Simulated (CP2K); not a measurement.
**C2H4BCl (SMILES B/C=C\Cl), run twice**

Aim: a single-point energy of C2H4BCl at GFN1-xTB.

Program for the calculation: CP2K 2026.2.

2 further runs of the same task are left out: 2 set aside as unsound or not needed.

### Step 1. The molecule

C2H4BCl has 8 atoms, charge 0, and is taken as a singlet. As SMILES, `B/C=C\Cl`. The shape is that of a GFN2-xTB optimisation.

Bond lengths: B1–C2 1.542 Å, C2–C3 1.338 Å, C3–Cl4 1.708 Å, B1–H5 1.167 Å, B1–H6 1.168 Å, C2–H7 1.085 Å, C3–H8 1.083 Å. Angles: B1–C2–C3 127.3°, C2–C3–Cl4 124.6°, B1–C2–H7 119.1°, C3–C2–H7 113.6°, C2–B1–H5 120.8°, C2–B1–H6 119.1°, C2–C3–H8 123.4°, Cl4–C3–H8 111.9°, H5–B1–H6 120.1°.

### Step 2. First attempt

File molecule.pdb:

```
HETATM    1 B    MOL A   1       0.711   0.861   0.745  1.00  0.00           B
HETATM    2 C    MOL A   1      -0.505   0.217   0.049  1.00  0.00           C
HETATM    3 C    MOL A   1      -0.513  -0.879  -0.718  1.00  0.00           C
HETATM    4 Cl   MOL A   1       0.867  -1.813  -1.091  1.00  0.00          CL
HETATM    5 H    MOL A   1       1.777   0.398   0.634  1.00  0.00           H
HETATM    6 H    MOL A   1       0.554   1.823   1.389  1.00  0.00           H
HETATM    7 H    MOL A   1      -1.484   0.670   0.169  1.00  0.00           H
HETATM    8 H    MOL A   1      -1.408  -1.278  -1.178  1.00  0.00           H
END
```

File calc.inp:

```
&GLOBAL
  PROJECT_NAME calc
  RUN_TYPE ENERGY
  PRINT_LEVEL MEDIUM
&END GLOBAL

&FORCE_EVAL
  METHOD QUICKSTEP
  &DFT
    # Quickstep
    &QS
      METHOD XTB
      EPS_DEFAULT 1.0E-10
      &XTB
        GFN_TYPE 1
        CHECK_ATOMIC_CHARGES F
      &END XTB
    &END QS
    # cluster boundary conditions
    &POISSON
      PERIODIC NONE
      POISSON_SOLVER ANALYTIC
    &END POISSON
    &SCF
      SCF_GUESS ATOMIC
      EPS_SCF 1.0E-07
      MAX_SCF 50
      &OT
        MINIMIZER CG
        PRECONDITIONER FULL_ALL
      &END OT
      &OUTER_SCF
        EPS_SCF 1.0E-07
        MAX_SCF 10
      &END OUTER_SCF
    &END SCF
    &PRINT
      &MOMENTS
        PERIODIC F
        REFERENCE COM
        MAX_MOMENT 1
      &END MOMENTS
      &MO_CUBES
        NLUMO 3
        NHOMO -1
        WRITE_CUBE F
      &END MO_CUBES
      &HIRSHFELD OFF
      &END HIRSHFELD
    &END PRINT
  &END DFT
  &SUBSYS
    &TOPOLOGY
      COORD_FILE_NAME molecule.pdb
      COORD_FILE_FORMAT PDB
      CONN_FILE_FORMAT OFF
      &CENTER_COORDINATES
      &END CENTER_COORDINATES
    &END TOPOLOGY
  &END SUBSYS
&END FORCE_EVAL
```

On the command line:

```
$ OMP_NUM_THREADS=1 cp2k.psmp -i calc.inp -o calc.out
```

The program printed:

```text
CP2K| version string:                                       CP2K version 2026.2
 CP2K| Input file name                                                  calc.inp

 GLOBAL| Basis set file name                                           BASIS_SET
 GLOBAL| Potential file name                                           POTENTIAL
 GLOBAL| Coordinate file name                                       molecule.pdb
 GLOBAL| Method name                                                        CP2K
 GLOBAL| Project name                                                       calc
 GLOBAL| Run type                                                         ENERGY
 GLOBAL| FFT library                                                       FFTW3
 GLOBAL| Diagonalization library                                       ScaLAPACK
 GLOBAL| Global print level                                               MEDIUM
 GLOBAL| Total number of message passing processes                             1
 GLOBAL| Number of threads for this process                                    1
 GLOBAL| CPU model name                                                  UNKNOWN

 *** WARNING in cell_methods.F:422 :: None of the keywords CELL_FILE_NAME, ***
 *** ABC, or A, B, C are specified in CELL section. CP2K will now attempt  ***
 *** to read TOPOLOGY/COORD_FILE_NAME if its format can be parsed for cell ***
 *** information.                                                          ***

 *******************************************************************************
 *   ___                                                                       *
 *  /   \                                                                      *
 * [ABORT]                                                                     *
 *  \___/              The line <CRYST1> was not found in PDB file!            *
 *    |                                                                        *
 *  O/|                                                                        *
 * /| |                                                                        *
 * / \                                                     cell_methods.F:1196 *
 *******************************************************************************

 ===== Routine Calling Stack =====

            3 read_cell_pdb
            2 topology_control
            1 CP2K

Program received signal SIGABRT: Process abort signal.

Backtrace for this error:
#0  0x54e03e19f957 in ???
#1  0x54e05ea54cac in __pthread_kill_implementation
#2  0x54e05e9fbfb7 in raise
#3  0x54e05e9e5d37 in abort
#4  0x54e03e872d83 in ???
#5  0x54e03e874297 in ???
#6  0x54e03e874497 in ???
#7  0x54e03ee6bfef in ???
#8  0x54e03ee702c7 in ???
#9  0x54e03f9849af in ???
#10  0x54e03ef40363 in ???
#11  0x54e03e588353 in ???
#12  0x54e03e443803 in ???
#13  0x54e03e24546f in ???
#14  0x54e03eb26783 in ???
#15  0x54e03eb29d0b in ???
#16  0x54e03e240db3 in ???
#17  0x54e03e23ef13 in ???
#18  0x54e05e9e6573 in __libc_start_call_main
#19  0x54e05e9e6657 in __libc_start_main_impl
#20  0x54e03e23f06f in ???
#21  0xffffffffffffffff in ???
```

Wall time 0.2 s (1 thread of Arm Neoverse V1, shared host).

### Step 3. What went wrong

The program stopped with an error.

The telling line is `\___/              The line <CRYST1> was not found in PDB file`. The fault: the input gives no cell.

### Step 4. Second attempt

molecule.pdb is that of step 2.

File mol.inp:

```
&GLOBAL
  PROJECT_NAME mol
  RUN_TYPE ENERGY
  PRINT_LEVEL MEDIUM
&END GLOBAL

&FORCE_EVAL
  METHOD QUICKSTEP
  &DFT
    &QS
      METHOD XTB
      EPS_DEFAULT 1.0E-10
      &XTB
        GFN_TYPE 1
        CHECK_ATOMIC_CHARGES F
      &END XTB
    &END QS
    &POISSON
      PERIODIC NONE
      POISSON_SOLVER ANALYTIC
    &END POISSON
    &SCF
      SCF_GUESS ATOMIC
      EPS_SCF 1.0E-07
      MAX_SCF 50
      &OT
        MINIMIZER CG
        PRECONDITIONER FULL_ALL
      &END OT
      &OUTER_SCF
        EPS_SCF 1.0E-07
        MAX_SCF 10
      &END OUTER_SCF
    &END SCF
    &PRINT
      &MOMENTS
        PERIODIC F
        REFERENCE COM
        MAX_MOMENT 1
      &END MOMENTS
      &MO_CUBES
        NLUMO 3
        NHOMO -1
        WRITE_CUBE F
      &END MO_CUBES
      &HIRSHFELD OFF
      &END HIRSHFELD
    &END PRINT
  &END DFT
  &SUBSYS
    &CELL
      ABC 11.3 11.6 10.6
      PERIODIC NONE
    &END CELL
    &TOPOLOGY
      COORD_FILE_NAME molecule.pdb
      COORD_FILE_FORMAT PDB
      CONN_FILE_FORMAT OFF
      &CENTER_COORDINATES
      &END CENTER_COORDINATES
    &END TOPOLOGY
  &END SUBSYS
&END FORCE_EVAL
```

On the command line:

```
$ OMP_NUM_THREADS=1 cp2k.psmp -i mol.inp -o mol.out
```

The program printed:

```text
CP2K| version string:                                       CP2K version 2026.2
[...]
 GLOBAL| Method name                                                        CP2K
[...]
 GLOBAL| Run type                                                         ENERGY
[...]
                             - Atoms:                                          8
[...]
                             - Spherical basis functions:                     29
[...]
 Number of electrons:                                                         22
[...]
     1 OT CG       0.15E+00    0.0     0.04229190       -11.9498523379 -1.19E+01
[...]
    10 OT CG       0.18E+00    0.0     0.00000007       -11.9686010728 -2.19E-12
  *** SCF run converged in    10 steps ***
[...]
 TB_DIPOLE| Moment [Debye]         -1.07816847      -0.18295296      -0.34584831
 TB_DIPOLE| Derivative [a.u.]       0.00000000       0.00000000       0.00000000
[...]
 ENERGY| Total FORCE_EVAL ( QS ) energy [hartree]            -11.968601072821908
[...]
```

Wall time 0.42 s (1 thread of Arm Neoverse V1, shared host).

### Step 5. Results

Level: GFN1-xTB.

```
                                 quantity         value
                             total energy  -11.96860 Eh
dipole moment (from atomic charges alone)        1.15 D
                              HOMO energy     -12.06 eV
                        dispersion energy  -6.33 kJ/mol
```

In words: The dipole comes from point charges on the atoms alone, without atomic dipoles, so it is partial.
